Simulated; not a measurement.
# RaBr2 (CdCl2 type): how the settings move a single-point run, part 2 of 2

How sensitive is a single-point run of RaBr2 (CdCl2 type) to its settings? A reference run comes first, then five runs with altered input.

Reference level DFT PBEsol, scalar-relativistic, plane waves, PAW.

## Step 5: Changing settings: ecutwfc 25.7 Ry, mp_grid.grid [8, 8, 8]

File input.yaml:

```yaml
crystal:
  lattice:
    - [2.528979139903, 1.460106787198, 9.0626201967]
    - [-2.528979139903, 1.460106787198, 9.0626201967]
    - [0.0, -2.920213574396, 9.0626201967]
  atoms:
    - { symbol: Ra, position: [0.0, 0.0, 0.0] }
    - { symbol: Br, position: [0.2784081649, 0.2784081649, 0.2784081649] }
    - { symbol: Br, position: [0.7215918351, 0.7215918351, 0.7215918351] }
basis:
  ecutwfc: "25.7 Ry"
  ecutrho_ratio: 5
kpoints:
  mp_grid: { grid: [8, 8, 8] }
hamiltonian:
  xc: pbesol
scf:
  occupations: { method: gaussian, width: 0.05 }
output:
  forces: true
  stress: true
```

The run is started by

```console
$ dft run input.yaml --threads 4 --pin off --max-ram 4096MiB --backend cpu --events-out ev --progress --plain --runs-dir out
```

Output:

```text
Warning: basis.ecutwfc = 349.6663132609458 eV is below the records' recommended 540 eV, and the density's cutoff is lower with it unless basis.ecutrho_ratio is high enough to keep the records' density cutoff: compare with a run at a higher cutoff
Warning: basis.ecutrho_ratio = 5 (ecutrho = 1748.331566304729 eV) is below the records' recommended 2700 eV
Warning: RAYON_NUM_THREADS=4 ignored (pool sized by the plan → 4); use --threads N
basis.fft_grid_basis auto: the FFT boxes are laid along the combinations [[1, 0, -1], [0, 1, -1], [0, 0, 1]] of the cell's own vectors, 5.058, 5.058 and 9.521 Å long. The dense box has 36×36×72 points. Along the cell's own vectors, as sized, it would have 72×72×72, 4.00 times as many. Of the 12 symmetry operations that the crystal satisfies within crystal.symmetry.tolerance (time reversal apart; of a slab, those that keep its plane) the dense box along the cell's own vectors carries 12, and the one as laid loses 8 of those. basis.fft_grid_basis: typed keeps the cell's own vectors: state it where this run's energies or levels are differenced outside the engine with another run's, or held beside a run that keeps those vectors.
Engine: dft, x86_64-unknown-linux-gnu
Pseudopotentials: kind: paw
Pseudopotential: Ra, paw, valence charge 20, recommended cutoff 540 eV (normal), Ra.paw
Pseudopotential: Br, paw, valence charge 7, recommended cutoff 420 eV (normal), Br.paw
Functional definition: PBEsol
  exchange = pbesol_x
  correlation = pbesol_c
Crystal: 3 atoms, lattice volume = 200.787 Å³
Basis set: ecut = 349.6663132609458 eV, 3003 PW (Γ), FFT grids on a1−a3, a2−a3, a3, exchange–correlation on 72×72×144 points (8 copies of the dense FFT grid, shifted against one another)
Bands: 21, of which v1, the nominal top of the filled ones, is band 17 counted from 1 (16 counted from 0)
Symmetry: 12 space group operations
Space group: R-3m (ITA 166), of the structure as read, at distance tolerance 5.9e-5 Å
k-points: 65 of 512
Non-local potential: Ra, projectors of the file, l = 0: 3, l = 1: 3, l = 2: 3, l = 3: 3
Non-local potential: Br, projectors of the file, l = 0: 2, l = 1: 2, l = 2: 2
PAW form: soft (Blöchl's): semilocal exchange-correlation on the pseudo side does not see the compensation charge
PAW frozen core: Ra, regenerated for the run's functional, and the local potential with it (the file was generated under x = pbe(κ = 0.804, μ = 0.2195149727645171), c = pbe(β = 0.06672455060314922))
PAW frozen core: Br, regenerated for the run's functional, and the local potential with it (the file was generated under x = pbe(κ = 0.804, μ = 0.2195149727645171), c = pbe(β = 0.06672455060314922))
PAW one-centre angular grid: Ra, 590 points (default); XC on 64 Gauss nodes
PAW one-centre angular grid: Br, 110 points (default); XC on 64 Gauss nodes
Initial density: superposition of atomic densities (chi_scale 0.1, normalization cell, long waves kept (reshape's long-wave potential 0.18 eV rms))
Initial wavefunctions: pseudopotential atomic-orbital guess
Functional: x = pbesol(κ = 0.804, μ = 0.12345679012345678), c = pbesol(β = 0.046)
SCF iter   1: F=—  HF=-20667.250502 eV  |F-HF|=—  |Δ(HF+E_count)|=         —  Δρ=3.41e-2  dr2=7.73e0  ethr=3.10e-3  ⟨swp⟩=11.1  Hψ=9747  notcnv=0
preconditioner: auto → Resta (q_TF=auto, 2.029 Å⁻¹)  ε∞=2.3  [insulator: Δε(μ)=3.620 eV  Ē_g=10.760 eV  σ=0.050 eV  W_gap=1.00  n_scr=28 (ndim 8)  ℏωp=12.3 eV  f_vac=0.311  D(μ)=0.00/eV (n_scr^D=0)  ε∞_Penn≈2.3  vacuum switching on, ρ_ref=8.4e-3 e/Å³]
SCF iter   2: F=—  HF=-20664.147783 eV  |F-HF|=—  |Δ(HF+E_count)|=    3.10e0  Δρ=1.26e-2  dr2=5.42e-1  ethr=3.10e-3  ⟨swp⟩=5.6  Hψ=3828  notcnv=0
SCF iter   3: F=—  HF=-20664.177847 eV  |F-HF|=—  |Δ(HF+E_count)|=   3.01e-2  Δρ=6.35e-3  dr2=7.47e-2  ethr=1.60e-3  ⟨swp⟩=4.7  Hψ=2783  notcnv=0
SCF iter   4: F=—  HF=-20664.367480 eV  |F-HF|=—  |Δ(HF+E_count)|=   1.90e-1  Δρ=1.40e-3  dr2=3.44e-3  ethr=2.20e-4  ⟨swp⟩=5.0  Hψ=3294  notcnv=0  defer=5
SCF iter   5: F=—  HF=-20664.416796 eV  |F-HF|=—  |Δ(HF+E_count)|=   4.93e-2  Δρ=3.02e-4  dr2=1.95e-4  ethr=1.01e-5  ⟨swp⟩=3.7  Hψ=2627  notcnv=0  defer=1
SCF iter   6: F=—  HF=-20664.421590 eV  |F-HF|=—  |Δ(HF+E_count)|=   4.79e-3  Δρ=5.42e-5  dr2=5.68e-6  ethr=5.75e-7  ⟨swp⟩=2.7  Hψ=2366  notcnv=0
SCF iter   7: F=—  HF=-20664.421815 eV  |F-HF|=—  |Δ(HF+E_count)|=   2.25e-4  Δρ=1.77e-5  dr2=4.91e-7  ethr=1.67e-8  ⟨swp⟩=2.2  Hψ=2296  notcnv=0
SCF iter   8: F=-20664.421883 eV  HF=-20664.421880 eV  |F-HF|=3.11e-6  |Δ(HF+E_count)|=   6.50e-5  Δρ=2.94e-6  dr2=3.25e-8  ethr=5.91e-10  ⟨swp⟩=7.0  Hψ=6148  notcnv=0
SCF 1 converged in 8 iterations: F = -20664.421883 eV  dr2 = 3.25e-8
SCF converged after 8 iterations
Free energy (F): -20664.421883 eV
Harris-Foulkes:  -20664.421880 eV  (|F-HF|=3.11e-6)
Internal energy: -20664.421883 eV  (E = F + TS)
E sigma→0 (E₀):  -20664.421883 eV
Fermi energy:    1.453080 eV
--- Per-component energies (eV) ---
  E_band       = -804.840754
  E_kinetic    = 593.580942
  E_local      = -6058.373947  (includes V_loc(G=0)·N_el)
  E_nonlocal   = 631.083249
  E_hartree    = 2439.312267
  E_xc         = -1118.072271
  E_vxc        = -404.567394  (∫ρ·V_xc dr)
  E_paw        = -15664.847633  (= ΣΔE_a)
  E_vpaw       = -444.873357  (= ΣTr[D̂ρ^β])
  E_aug_tail   = -0.307205  (compensation charges beyond the density's cutoff)
  E_ewald      = -1487.200040
  E_core_change = 0.402755  (= ΣΔE_core)
  E_smearing   = -0.000000  (= −TS)
  E_closure    = 0.000000  (closes the sum)
  Σ components = -20664.421883   (vs F -20664.421883, Δ=0.00e0)
--- Forces (eV/Å), atoms counted from 1 ---
  atom   1  Ra     0.00000000     0.00000000    -0.00000000
  atom   2  Br    -0.00000000    -0.00000000    -0.00601323
  atom   3  Br     0.00000000     0.00000000     0.00601323
  max |Σ_I F_I| component: 8.67e-19 eV/Å
--- Stress (GPa, compression-positive) ---
       -0.006127       0.000000      -0.000000
        0.000000      -0.006127      -0.000000
       -0.000000      -0.000000      -0.008488
  P = ⅓ Tr σ = -0.0069 GPa (-0.069 kbar)
```

Run time: 3.9 s. Hardware: 4 threads of Intel Xeon Platinum 8175M at 2.50GHz (Skylake/Cascade Lake), shared host; peak memory 0.72 GiB.

Changing the cutoff and k-point mesh moves the energy by +30.7 meV/atom. More than one kind of setting changed, and this run alone doesn't tell their shares apart. The log warns that the cutoff is under what these potentials recommend, so the shift holds truncation error. The variant is not converged in its settings.

## Step 6: Changing settings: preconditioner none, lower_state_search standard

File input.yaml:

```yaml
crystal:
  lattice:
    - [2.528979139903, 1.460106787198, 9.0626201967]
    - [-2.528979139903, 1.460106787198, 9.0626201967]
    - [0.0, -2.920213574396, 9.0626201967]
  atoms:
    - { symbol: Ra, position: [0.0, 0.0, 0.0] }
    - { symbol: Br, position: [0.2784081649, 0.2784081649, 0.2784081649] }
    - { symbol: Br, position: [0.7215918351, 0.7215918351, 0.7215918351] }
basis:
  ecutwfc: 600
  ecutrho_ratio: 5
kpoints:
  mp_grid: { grid: [6, 6, 6] }
hamiltonian:
  xc: pbesol
scf:
  occupations: { method: gaussian, width: 0.05 }
  mixing: { preconditioner: none }
  lower_state_search: standard
output:
  forces: true
  stress: true
```

The run is started by

```console
$ dft run input.yaml --threads 4 --pin off --max-ram 4096MiB --backend cpu --events-out ev --progress --plain --runs-dir out
```

Output:

```text
Warning: RAYON_NUM_THREADS=4 ignored (pool sized by the plan → 4); use --threads N
basis.fft_grid_basis auto: the FFT boxes are laid along the combinations [[1, 0, -1], [0, 1, -1], [0, 0, 1]] of the cell's own vectors, 5.058, 5.058 and 9.521 Å long. The dense box has 48×48×90 points. Along the cell's own vectors, as sized, it would have 90×90×90, 3.52 times as many. Of the 12 symmetry operations that the crystal satisfies within crystal.symmetry.tolerance (time reversal apart; of a slab, those that keep its plane) the dense box along the cell's own vectors carries 12, and the one as laid loses 8 of those. basis.fft_grid_basis: typed keeps the cell's own vectors: state it where this run's energies or levels are differenced outside the engine with another run's, or held beside a run that keeps those vectors.
Engine: dft, x86_64-unknown-linux-gnu
Pseudopotentials: kind: paw
Pseudopotential: Ra, paw, valence charge 20, recommended cutoff 540 eV (normal), Ra.paw
Pseudopotential: Br, paw, valence charge 7, recommended cutoff 420 eV (normal), Br.paw
Functional definition: PBEsol
  exchange = pbesol_x
  correlation = pbesol_c
Crystal: 3 atoms, lattice volume = 200.787 Å³
Basis set: ecut = 600 eV, 6709 PW (Γ), FFT grids on a1−a3, a2−a3, a3, exchange–correlation on 96×96×180 points (8 copies of the dense FFT grid, shifted against one another)
Bands: 21, of which v1, the nominal top of the filled ones, is band 17 counted from 1 (16 counted from 0)
Symmetry: 12 space group operations
Space group: R-3m (ITA 166), of the structure as read, at distance tolerance 5.9e-5 Å
k-points: 32 of 216
Non-local potential: Ra, projectors of the file, l = 0: 3, l = 1: 3, l = 2: 3, l = 3: 3
Non-local potential: Br, projectors of the file, l = 0: 2, l = 1: 2, l = 2: 2
PAW form: soft (Blöchl's): semilocal exchange-correlation on the pseudo side does not see the compensation charge
PAW frozen core: Ra, regenerated for the run's functional, and the local potential with it (the file was generated under x = pbe(κ = 0.804, μ = 0.2195149727645171), c = pbe(β = 0.06672455060314922))
PAW frozen core: Br, regenerated for the run's functional, and the local potential with it (the file was generated under x = pbe(κ = 0.804, μ = 0.2195149727645171), c = pbe(β = 0.06672455060314922))
PAW one-centre angular grid: Ra, 590 points (default); XC on 64 Gauss nodes
PAW one-centre angular grid: Br, 110 points (default); XC on 64 Gauss nodes
Initial density: superposition of atomic densities (chi_scale 0.1, normalization cell, long waves kept (reshape's long-wave potential 0.18 eV rms))
Initial wavefunctions: pseudopotential atomic-orbital guess
Functional: x = pbesol(κ = 0.804, μ = 0.12345679012345678), c = pbesol(β = 0.046)
SCF iter   1: F=—  HF=-20667.361397 eV  |F-HF|=—  |Δ(HF+E_count)|=         —  Δρ=3.47e-2  dr2=7.81e0  ethr=3.10e-3  ⟨swp⟩=12.7  Hψ=5343  notcnv=0
SCF iter   2: F=—  HF=-20664.790875 eV  |F-HF|=—  |Δ(HF+E_count)|=    2.57e0  Δρ=1.44e-2  dr2=9.50e-1  ethr=3.10e-3  ⟨swp⟩=6.6  Hψ=2193  notcnv=0  defer=2
SCF iter   3: F=—  HF=-20664.506439 eV  |F-HF|=—  |Δ(HF+E_count)|=   2.84e-1  Δρ=4.43e-3  dr2=4.41e-2  ethr=2.79e-3  ⟨swp⟩=4.3  Hψ=1329  notcnv=0
SCF iter   4: F=—  HF=-20664.511778 eV  |F-HF|=—  |Δ(HF+E_count)|=   5.34e-3  Δρ=1.33e-3  dr2=3.02e-3  ethr=1.30e-4  ⟨swp⟩=4.1  Hψ=1331  notcnv=0
SCF iter   5: F=—  HF=-20664.513679 eV  |F-HF|=—  |Δ(HF+E_count)|=   1.90e-3  Δρ=3.61e-4  dr2=2.74e-4  ethr=8.88e-6  ⟨swp⟩=2.0  Hψ=1102  notcnv=0
SCF iter   6: F=—  HF=-20664.513902 eV  |F-HF|=—  |Δ(HF+E_count)|=   2.24e-4  Δρ=9.67e-5  dr2=2.03e-5  ethr=8.05e-7  ⟨swp⟩=2.0  Hψ=1003  notcnv=0
SCF iter   7: F=—  HF=-20664.513877 eV  |F-HF|=—  |Δ(HF+E_count)|=   2.55e-5  Δρ=1.10e-5  dr2=3.73e-7  ethr=5.98e-8  ⟨swp⟩=2.1  Hψ=975  notcnv=0
SCF iter   8: F=-20664.513877 eV  HF=-20664.513877 eV  |F-HF|=1.38e-10  |Δ(HF+E_count)|=   3.43e-8  Δρ=3.34e-6  dr2=2.21e-8  ethr=2.94e-10  ⟨swp⟩=5.1  Hψ=2816  notcnv=0
SCF 1 converged in 8 iterations: F = -20664.513877 eV  dr2 = 2.21e-8
SCF converged after 8 iterations
Free energy (F): -20664.513877 eV
Harris-Foulkes:  -20664.513877 eV  (|F-HF|=1.38e-10)
Internal energy: -20664.513877 eV  (E = F + TS)
E sigma→0 (E₀):  -20664.513877 eV
Fermi energy:    1.459521 eV
--- Per-component energies (eV) ---
  E_band       = -804.070389
  E_kinetic    = 593.212656
  E_local      = -6056.934140  (includes V_loc(G=0)·N_el)
  E_nonlocal   = 629.536004
  E_hartree    = 2440.150935
  E_xc         = -1118.058215
  E_vxc        = -404.574778  (∫ρ·V_xc dr)
  E_paw        = -15665.624061  (= ΣΔE_a)
  E_vpaw       = -445.606077  (= ΣTr[D̂ρ^β])
  E_aug_tail   = 0.000228  (compensation charges beyond the density's cutoff)
  E_ewald      = -1487.200040
  E_core_change = 0.402755  (= ΣΔE_core)
  E_smearing   = -0.000000  (= −TS)
  E_closure    = 0.000000  (closes the sum)
  Σ components = -20664.513877   (vs F -20664.513877, Δ=0.00e0)
--- Forces (eV/Å), atoms counted from 1 ---
  atom   1  Ra    -0.00000000     0.00000000     0.00000000
  atom   2  Br    -0.00000000    -0.00000000    -0.00670893
  atom   3  Br     0.00000000     0.00000000     0.00670893
  max |Σ_I F_I| component: 4.27e-31 eV/Å
--- Stress (GPa, compression-positive) ---
       -0.001368       0.000000      -0.000000
        0.000000      -0.001368      -0.000000
       -0.000000      -0.000000       0.000057
  P = ⅓ Tr σ = -0.0009 GPa (-0.009 kbar)
```

Run time: 4.6 s. Hardware: 4 threads of Intel Xeon Platinum 8175M at 2.50GHz (Skylake/Cascade Lake), shared host; peak memory 1.1 GiB.

The changed input (mixing and search for lower states) leaves the energy the same to the digits printed.

## Step 7: Changed: mp_grid.grid [4, 4, 4]

File input.yaml:

```yaml
crystal:
  lattice:
    - [2.528979139903, 1.460106787198, 9.0626201967]
    - [-2.528979139903, 1.460106787198, 9.0626201967]
    - [0.0, -2.920213574396, 9.0626201967]
  atoms:
    - { symbol: Ra, position: [0.0, 0.0, 0.0] }
    - { symbol: Br, position: [0.2784081649, 0.2784081649, 0.2784081649] }
    - { symbol: Br, position: [0.7215918351, 0.7215918351, 0.7215918351] }
basis:
  ecutwfc: 600
  ecutrho_ratio: 5
kpoints:
  mp_grid: { grid: [4, 4, 4] }
hamiltonian:
  xc: pbesol
scf:
  occupations: { method: gaussian, width: 0.05 }
output:
  forces: true
  stress: true
```

The run is started by

```console
$ dft run input.yaml --threads 4 --pin off --max-ram 4096MiB --backend cpu --events-out ev --progress --plain --runs-dir out
```

Output:

```text
Warning: RAYON_NUM_THREADS=4 ignored (pool sized by the plan → 4); use --threads N
basis.fft_grid_basis auto: the FFT boxes are laid along the combinations [[1, 0, -1], [0, 1, -1], [0, 0, 1]] of the cell's own vectors, 5.058, 5.058 and 9.521 Å long. The dense box has 48×48×90 points. Along the cell's own vectors, as sized, it would have 90×90×90, 3.52 times as many. Of the 12 symmetry operations that the crystal satisfies within crystal.symmetry.tolerance (time reversal apart; of a slab, those that keep its plane) the dense box along the cell's own vectors carries 12, and the one as laid loses 8 of those. basis.fft_grid_basis: typed keeps the cell's own vectors: state it where this run's energies or levels are differenced outside the engine with another run's, or held beside a run that keeps those vectors.
Engine: dft, x86_64-unknown-linux-gnu
Pseudopotentials: kind: paw
Pseudopotential: Ra, paw, valence charge 20, recommended cutoff 540 eV (normal), Ra.paw
Pseudopotential: Br, paw, valence charge 7, recommended cutoff 420 eV (normal), Br.paw
Functional definition: PBEsol
  exchange = pbesol_x
  correlation = pbesol_c
Crystal: 3 atoms, lattice volume = 200.787 Å³
Basis set: ecut = 600 eV, 6709 PW (Γ), FFT grids on a1−a3, a2−a3, a3, exchange–correlation on 96×96×180 points (8 copies of the dense FFT grid, shifted against one another)
Bands: 21, of which v1, the nominal top of the filled ones, is band 17 counted from 1 (16 counted from 0)
Symmetry: 12 space group operations
Space group: R-3m (ITA 166), of the structure as read, at distance tolerance 5.9e-5 Å
k-points: 13 of 64
Non-local potential: Ra, projectors of the file, l = 0: 3, l = 1: 3, l = 2: 3, l = 3: 3
Non-local potential: Br, projectors of the file, l = 0: 2, l = 1: 2, l = 2: 2
PAW form: soft (Blöchl's): semilocal exchange-correlation on the pseudo side does not see the compensation charge
PAW frozen core: Ra, regenerated for the run's functional, and the local potential with it (the file was generated under x = pbe(κ = 0.804, μ = 0.2195149727645171), c = pbe(β = 0.06672455060314922))
PAW frozen core: Br, regenerated for the run's functional, and the local potential with it (the file was generated under x = pbe(κ = 0.804, μ = 0.2195149727645171), c = pbe(β = 0.06672455060314922))
PAW one-centre angular grid: Ra, 590 points (default); XC on 64 Gauss nodes
PAW one-centre angular grid: Br, 110 points (default); XC on 64 Gauss nodes
Initial density: superposition of atomic densities (chi_scale 0.1, normalization cell, long waves kept (reshape's long-wave potential 0.18 eV rms))
Initial wavefunctions: pseudopotential atomic-orbital guess
Functional: x = pbesol(κ = 0.804, μ = 0.12345679012345678), c = pbesol(β = 0.046)
SCF iter   1: F=—  HF=-20667.360334 eV  |F-HF|=—  |Δ(HF+E_count)|=         —  Δρ=3.47e-2  dr2=7.83e0  ethr=3.10e-3  ⟨swp⟩=11.3  Hψ=2055  notcnv=0
preconditioner: auto → Resta (q_TF=auto, 2.029 Å⁻¹)  ε∞=2.3  [insulator: Δε(μ)=3.629 eV  Ē_g=10.763 eV  σ=0.050 eV  W_gap=1.00  n_scr=28 (ndim 8)  ℏωp=12.3 eV  f_vac=0.355  D(μ)=0.00/eV (n_scr^D=0)  ε∞_Penn≈2.3]
SCF iter   2: F=—  HF=-20664.763472 eV  |F-HF|=—  |Δ(HF+E_count)|=    2.60e0  Δρ=1.02e-2  dr2=6.25e-1  ethr=3.10e-3  ⟨swp⟩=4.9  Hψ=931  notcnv=0
SCF iter   3: F=—  HF=-20664.525018 eV  |F-HF|=—  |Δ(HF+E_count)|=   2.38e-1  Δρ=4.39e-3  dr2=8.82e-2  ethr=1.84e-3  ⟨swp⟩=6.0  Hψ=609  notcnv=0  defer=1
SCF iter   4: F=—  HF=-20664.510088 eV  |F-HF|=—  |Δ(HF+E_count)|=   1.49e-2  Δρ=1.12e-3  dr2=3.95e-3  ethr=2.60e-4  ⟨swp⟩=5.5  Hψ=640  notcnv=0
SCF iter   5: F=—  HF=-20664.513171 eV  |F-HF|=—  |Δ(HF+E_count)|=   3.08e-3  Δρ=2.89e-4  dr2=2.84e-4  ethr=1.16e-5  ⟨swp⟩=2.8  Hψ=466  notcnv=0
SCF iter   6: F=—  HF=-20664.513479 eV  |F-HF|=—  |Δ(HF+E_count)|=   3.08e-4  Δρ=5.77e-5  dr2=9.57e-6  ethr=8.35e-7  ⟨swp⟩=2.2  Hψ=509  notcnv=0
SCF iter   7: F=—  HF=-20664.513467 eV  |F-HF|=—  |Δ(HF+E_count)|=   1.16e-5  Δρ=9.49e-6  dr2=3.50e-7  ethr=2.82e-8  ⟨swp⟩=2.0  Hψ=418  notcnv=0
SCF iter   8: F=-20664.513467 eV  HF=-20664.513467 eV  |F-HF|=5.65e-8  |Δ(HF+E_count)|=   1.56e-7  Δρ=2.96e-6  dr2=3.93e-8  ethr=5.91e-10  ⟨swp⟩=5.1  Hψ=1065  notcnv=0
SCF 1 converged in 8 iterations: F = -20664.513467 eV  dr2 = 3.93e-8
SCF converged after 8 iterations
Free energy (F): -20664.513467 eV
Harris-Foulkes:  -20664.513467 eV  (|F-HF|=5.65e-8)
Internal energy: -20664.513467 eV  (E = F + TS)
E sigma→0 (E₀):  -20664.513467 eV
Fermi energy:    1.453255 eV
--- Per-component energies (eV) ---
  E_band       = -804.060746
  E_kinetic    = 593.217453
  E_local      = -6056.940692  (includes V_loc(G=0)·N_el)
  E_nonlocal   = 629.536222
  E_hartree    = 2440.154870
  E_xc         = -1118.060451
  E_vxc        = -404.577530  (∫ρ·V_xc dr)
  E_paw        = -15665.623813  (= ΣΔE_a)
  E_vpaw       = -445.605998  (= ΣTr[D̂ρ^β])
  E_aug_tail   = 0.000228  (compensation charges beyond the density's cutoff)
  E_ewald      = -1487.200040
  E_core_change = 0.402755  (= ΣΔE_core)
  E_smearing   = -0.000000  (= −TS)
  E_closure    = -0.000000  (closes the sum)
  Σ components = -20664.513467   (vs F -20664.513467, Δ=0.00e0)
--- Forces (eV/Å), atoms counted from 1 ---
  atom   1  Ra    -0.00000000     0.00000000    -0.00000000
  atom   2  Br    -0.00000000    -0.00000000    -0.00672422
  atom   3  Br     0.00000000     0.00000000     0.00672422
  max |Σ_I F_I| component: 8.67e-19 eV/Å
--- Stress (GPa, compression-positive) ---
        0.001353       0.000000      -0.000000
        0.000000       0.001353      -0.000000
       -0.000000      -0.000000      -0.000024
  P = ⅓ Tr σ = 0.0009 GPa (0.009 kbar)
```

It took 2.7 s on 4 threads of Intel Xeon Platinum 8175M at 2.50GHz (Skylake/Cascade Lake), shared host; peak memory 0.97 GiB.

Changing the k-point mesh hardly moves the energy: +0.1 meV/atom.

## Step 8: Comparison

This closing draws on all 2 parts.

| run | ending | energy change | pressure (GPa) | gap (eV) | force (eV/Å) | cycles | time |
| --- | --- | --- | --- | --- | --- | --- | --- |
| reference | converged | 0 | 0.0 | 4.61 | 0.01 | 8 | 21 s |
| 1: dispersion d3bj, occupations.method cold, occupations.width 0.3, n_extra_bands 4 | converged | -139.0 meV/atom (σ→0) (offset of the dispersion model) | -0.3 | 4.61 | 0.00 | 8 | 6.5 s |
| 2: n_extra_bands 4 | converged | 0.0 meV/atom | 0.0 | 4.61 | 0.01 | 8 | 4.8 s |
| 3: ecutwfc 25.7 Ry, mp_grid.grid [8, 8, 8] | converged | +30.7 meV/atom | 0.0 | 4.62 | 0.01 | 8 | 3.9 s |
| 4: preconditioner none, lower_state_search standard | converged | 0.0 meV/atom | 0.0 | 4.61 | 0.01 | 8 | 4.6 s |
| 5: mp_grid.grid [4, 4, 4] | converged | +0.1 meV/atom | 0.0 | 4.62 | 0.01 | 8 | 2.7 s |

Times don't compare one to one where runs were asked for different outputs or read a saved state (see the inputs); cycles may leave out searches for a lower state.

Residual by cycle in the longest SCF loop of each run; runs are numbered as in the table. The quantity is the density residual dr2, in eV.

| cycle | reference | run 1 | run 2 | run 3 | run 4 | run 5 |
| --- | --- | --- | --- | --- | --- | --- |
| 1 | 7.8 | 7.81 | 7.81 | 7.73 | 7.81 | 7.83 |
| 2 | 0.499 | 0.626 | 0.627 | 0.542 | 0.95 | 0.625 |
| 3 | 0.0758 | 0.0877 | 0.088 | 0.0747 | 0.0441 | 0.0882 |
| 4 | 0.00311 | 0.00391 | 0.00399 | 0.00344 | 0.00302 | 0.00395 |
| 5 | 2.2e-4 | 2.9e-4 | 3.0e-4 | 1.9e-4 | 2.7e-4 | 2.8e-4 |
| 6 | 4.8e-6 | 9.2e-6 | 9.8e-6 | 5.7e-6 | 2.0e-5 | 9.6e-6 |
| 7 | 1.8e-7 | 2.3e-7 | 3.3e-7 | 4.9e-7 | 3.7e-7 | 3.5e-7 |
| 8 | 1.7e-8 | 8.1e-9 | 3.9e-8 | 3.2e-8 | 2.2e-8 | 3.9e-8 |

What this shows: Of the converged runs whose energies compare with the reference's, «ecutwfc 25.7 Ry, mp_grid.grid [8, 8, 8]» moves the energy most (+30.7 meV/atom). Run 3 ran under the cutoff that the potentials recommend, as the log warns, so basis error is mixed into its values. The gap of the reference lacks spin-orbit coupling, though the cell holds Ra.

These are semilocal Kohn-Sham gaps, which aren't the measured quantity. Such gaps usually fall short of the measured ones.
